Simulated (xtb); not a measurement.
**GeSi3H10 (SMILES [SiH3][SiH2][SiH2][GeH3]) at GFN2-xTB**

What is the vertical singlet–triplet gap of GeSi3H10 at GFN2-xTB? 

Program for the calculation: xtb 6.7.1.

12 further runs of the same task are left out: 12 set aside as unsound or not needed.

### 1 The molecule

The species is GeSi3H10 (14 atoms), meant as a singlet with charge 0. SMILES: `[SiH3][SiH2][SiH2][GeH3]`. The shape comes from GFN2-xTB, which is rough for such elements, and wasn't checked as a minimum. This is one conformer, not always the lowest.

Bond lengths: Si1–Si2 2.319 Å, Si2–Si3 2.326 Å, Si3–Ge4 2.339 Å, Si1–H5 1.466 Å, Si1–H6 1.464 Å, Si1–H7 1.465 Å, Si2–H8 1.472 Å, Si2–H9 1.474 Å, Si3–H10 1.469 Å, Si3–H11 1.468 Å, Ge4–H12 1.503 Å, Ge4–H13 1.503 Å, Ge4–H14 1.503 Å. Some angles: Si1–Si2–Si3 114.6°, Si2–Si3–Ge4 111.0°, Si1–Si2–H8 110.8°, Si1–Si2–H9 110.0°, Si3–Si2–H8 109.1°, Si3–Si2–H9 108.5°, Si2–Si1–H5 111.2°, Si2–Si1–H6 114.1°, Si2–Si1–H7 110.9°, Si2–Si3–H10 111.5°.

### 2 Energy and forces at GFN2-xTB

input.xyz reads:

```xyz
14

Si    -0.15619000     2.42021000     0.29978000
Si     0.53916000     0.51215000     1.41959000
Si    -0.36669000    -1.47065000     0.60786000
Ge     0.01265000    -1.68686000    -1.69017000
H     -1.61417000     2.56431000     0.35303000
H      0.40676000     3.66373000     0.82971000
H      0.21266000     2.35731000    -1.11689000
H      0.25191000     0.61815000     2.85944000
H      2.00865000     0.40923000     1.37425000
H     -1.82183000    -1.51936000     0.80677000
H      0.13460000    -2.68822000     1.25795000
H     -0.64356000    -0.63788000    -2.54304000
H     -0.41729000    -2.96444000    -2.35413000
H      1.45334000    -1.57769000    -2.10413000
```

Started as:

```console
$ xtb --grad --chrg 0 --json -P 1 -- input.xyz > xtb.out
```

The log of the run, cut to the lines that bear on the results:

```text
* xtb version 6.7.1
[...]
          :  # basis functions                  50          :
[...]
          :  # electrons                        26          :
[...]
          :  Hamiltonian                  GFN2-xTB          :
[...]
          :  net charge                          0          :
          :  unpaired electrons                  0          :
[...]
   *** convergence criteria satisfied after 14 iterations ***
[...]
         ::                     SUMMARY                     ::
         :::::::::::::::::::::::::::::::::::::::::::::::::::::
         :: total energy             -12.180246414081 Eh    ::
         :: gradient norm              0.000515153975 Eh/a0 ::
         :: HOMO-LUMO gap              3.795681695522 eV    ::
         ::.................................................::
         :: SCC energy               -12.279614237065 Eh    ::
         :: -> isotropic ES            0.023868780145 Eh    ::
         :: -> anisotropic ES          0.000942483130 Eh    ::
         :: -> anisotropic XC          0.007329684138 Eh    ::
         :: -> dispersion             -0.011043790160 Eh    ::
         :: repulsion energy           0.099367822984 Eh    ::
         :: add. restraining           0.000000000000 Eh    ::
         :: total charge               0.000000000000 e     ::
         :::::::::::::::::::::::::::::::::::::::::::::::::::::
[...]
        13        2.0000           -0.3616063              -9.8398 (HOMO)
        14                         -0.2221176              -6.0441 (LUMO)
[...]
     #   Z          covCN         q      C6AA      α(0)
     1  14 Si       3.694     0.365   100.585    19.210
     2  14 Si       3.710     0.291   102.427    19.380
     3  14 Si       3.707     0.346   101.002    19.246
     4  32 Ge       3.747     0.022   171.449    23.504
     5   1 H        0.918    -0.123     6.451     3.973
     6   1 H        0.918    -0.110     5.935     3.810
     7   1 H        0.918    -0.121     6.378     3.950
     8   1 H        0.916    -0.129     6.694     4.047
     9   1 H        0.915    -0.123     6.433     3.967
    10   1 H        0.917    -0.120     6.310     3.929
    11   1 H        0.917    -0.104     5.707     3.736
    12   1 H        0.937    -0.071     4.648     3.371
    13   1 H        0.937    -0.051     4.119     3.173
    14   1 H        0.937    -0.072     4.678     3.381
[...]
     #   Z sym  total        # sym  WBO       # sym  WBO       # sym  WBO
 ---------------------------------------------------------------------------
     1  14 Si   3.668 --     6 H    0.899     5 H    0.899     7 H    0.897
                             2 Si   0.853
     2  14 Si   3.677 --     8 H    0.893     9 H    0.891     1 Si   0.853
                             3 Si   0.843
     3  14 Si   3.630 --    11 H    0.880    10 H    0.879     2 Si   0.843
                             4 Ge   0.765
     4  32 Ge   3.565 --    14 H    0.888    12 H    0.887    13 H    0.883
                             3 Si   0.765
     5   1 H    0.985 --     1 Si   0.899
     6   1 H    0.987 --     1 Si   0.899
     7   1 H    0.985 --     1 Si   0.897
     8   1 H    0.982 --     2 Si   0.893
     9   1 H    0.985 --     2 Si   0.891
[...]
molecular dipole:
                 x           y           z       tot (Debye)
 q only:       -0.021       0.235       0.730
   full:       -0.038       0.208       0.625       1.676
molecular quadrupole (traceless):
[...]
          | TOTAL ENERGY              -12.180246414081 Eh   |
          | GRADIENT NORM               0.000515153975 Eh/α |
          | HOMO-LUMO GAP               3.795681695522 eV   |
           -------------------------------------------------
[...]
```

Standard error:

```text
normal termination of xtb
```

Run time: 0.055 s. Hardware: 1 thread of Intel Xeon Platinum 8488C (Sapphire Rapids), shared host.

### 3 The triplet, same level

coord reads:

```
$coord
     -0.295156323405      4.573534064081      0.566502097640  si
      1.018864737353      0.967823234727      2.682636309257  si
     -0.692943672639     -2.779125725181      1.148688922115  si
      0.023905035477     -3.187703410586     -3.193958404059  ge
     -3.050339218587      4.845843598639      0.667130013777  h
      0.768664998453      6.923446294575      1.567924662863  h
      0.401869157663      4.454670290842     -2.110616211333  h
      0.476040908054      1.168134203937      5.403558469800  h
      3.795798380230      0.773332621981      2.596956126767  h
     -3.442759745627     -2.871174284711      1.524574345564  h
      0.254357136375     -5.079999562741      2.377180978473  h
     -1.216152144764     -1.205418500376     -4.805649123968  h
     -0.788563814545     -5.601979712886     -4.448660961765  h
      2.746414565964     -2.981402009561     -3.976229430609  h
$end
```

Started as:

```console
$ xtb coord --grad --gfn2 -u 2 --json | tee run.log
```

The log of the run, cut to the lines that bear on the results:

```text
* xtb version 6.7.1
[...]
          :  # basis functions                  50          :
[...]
          :  # electrons                        26          :
[...]
          :  Hamiltonian                  GFN2-xTB          :
[...]
          :  net charge                          0          :
          :  unpaired electrons                  2          :
[...]
   *** convergence criteria satisfied after 19 iterations ***
[...]
         ::                     SUMMARY                     ::
         :::::::::::::::::::::::::::::::::::::::::::::::::::::
         :: total energy             -12.042191881811 Eh    ::
         :: gradient norm              0.038054343786 Eh/a0 ::
         :: HOMO-LUMO gap              0.292302925266 eV    ::
         ::.................................................::
         :: SCC energy               -12.141559704791 Eh    ::
         :: -> isotropic ES            0.016701390494 Eh    ::
         :: -> anisotropic ES          0.002116298456 Eh    ::
         :: -> anisotropic XC         -0.001997023417 Eh    ::
         :: -> dispersion             -0.011012109720 Eh    ::
         :: repulsion energy           0.099367822980 Eh    ::
         :: add. restraining           0.000000000000 Eh    ::
         :: total charge               0.000000000000 e     ::
         :::::::::::::::::::::::::::::::::::::::::::::::::::::
[...]
        14        0.9965           -0.2152454              -5.8571 (HOMO)
        15        0.0035           -0.2045035              -5.5648 (LUMO)
[...]
molecular dipole:
                 x           y           z       tot (Debye)
 q only:       -0.044       0.248       0.650
   full:       -0.103       0.111       0.574       1.509
molecular quadrupole (traceless):
[...]
          | TOTAL ENERGY              -12.042191881811 Eh   |
          | GRADIENT NORM               0.038054343786 Eh/α |
          | HOMO-LUMO GAP               0.292302925266 eV   |
           -------------------------------------------------
[...]
```

Standard error:

```text
normal termination of xtb
```

It took 0.055 s on 1 thread of Intel Xeon Platinum 8488C (Sapphire Rapids), shared host.

### 4 Outcome

Level: GFN2-xTB.

```
                                        quantity          value
                           singlet: total energy   -12.18025 Eh
                          singlet: dipole moment         1.68 D
                            singlet: HOMO energy       -9.84 eV
                            singlet: LUMO energy       -6.04 eV
                          singlet: HOMO–LUMO gap        3.80 eV
                      singlet: dispersion energy  -29.00 kJ/mol
               singlet: largest force on an atom     0.017 eV/Å
         singlet: mean polarisability (D4 model)    118.7 bohr³
                           triplet: total energy   -12.04219 Eh
                          triplet: dipole moment         1.51 D
            triplet: HOMO energy (partly filled)       -5.86 eV
                            triplet: LUMO energy       -5.56 eV
                      triplet: dispersion energy  -28.91 kJ/mol
               triplet: largest force on an atom     1.146 eV/Å
         triplet: mean polarisability (D4 model)    118.6 bohr³
vertical energy of the triplet above the singlet       3.757 eV
```

In words: The method runs without spin polarisation, so open shells lack the exchange term that lowers high spin: such gaps come out too high and can have the wrong sign. At this shape the triplet lies 3.76 eV (87 kcal/mol) above the singlet. Mulliken charges (triplet) run from -0.15 on H8 to +0.35 on Si1.
